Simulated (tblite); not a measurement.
# C2H13Al2NO5: the cost of one run

Programs: tblite 0.8.0 and PySCF 2.14.0. All values are calculated, for the isolated system unless a continuum is named. Atoms count from 0, parts from 1.

## 1. Starting point

23 atoms, charge 0, multiplicity 1; geometry: rigid parts in contact. Parts: 1 = atoms 0–12, `[OH][AlH-]1[OH+][Al-]([OH])([OH])[OH+]1`, charge 0; 2 = atoms 13–22, `CNC`, charge 0.

## 2. Bringing the parts together with GFN2-xTB

The job: settings as JSON, then the geometry in Å.

```
{"job": {"kind": "dock", "xc": "GFN2-xTB", "basis": "xTB"}, "charge": 0, "multiplicity": 1, "parts": [{"atoms": "0-12", "charge": 0, "multiplicity": 1}, {"atoms": "13-22", "charge": 0, "multiplicity": 1}]}
O      1.010640    -1.386890     1.736141
Al     0.278806    -0.017215     1.193200
O     -0.050300     1.245803     2.208504
O      1.054448     0.484436    -0.400881
Al    -0.444168     0.280004    -1.401547
O     -0.376490    -0.584848    -2.795789
O     -1.123812    -0.484458     0.095636
H      1.414021    -1.962531     2.362399
H     -0.420565     2.111400     2.278173
H      1.955849     0.751103    -0.561338
H     -1.072674     1.659038    -1.466867
H     -0.313503    -1.124381    -3.567859
H     -1.912252    -0.971461     0.320227
C     -3.195339     3.902266     3.615952
N     -2.442281     2.802222     3.050887
C     -3.267843     1.905340     2.269640
H     -2.525547     4.525270     4.205846
H     -3.600000     4.501718     2.799816
H     -4.034195     3.580611     4.253347
H     -1.990288     2.282471     3.798175
H     -2.650987     1.092778     1.890008
H     -3.674227     2.459200     1.422680
H     -4.109305     1.475879     2.836175
```

Method: GFN2-xTB search for minima from random contacts, gas phase.

Launch:

```console
> OMP_NUM_THREADS=1 python cluster_run.py task.json out
```

One launch serves the whole session: the jobs run in the order shown.

**Question.** How long does this first job take on 1 thread of Intel Xeon at 2.50GHz, shared host?

About 3.8 min.
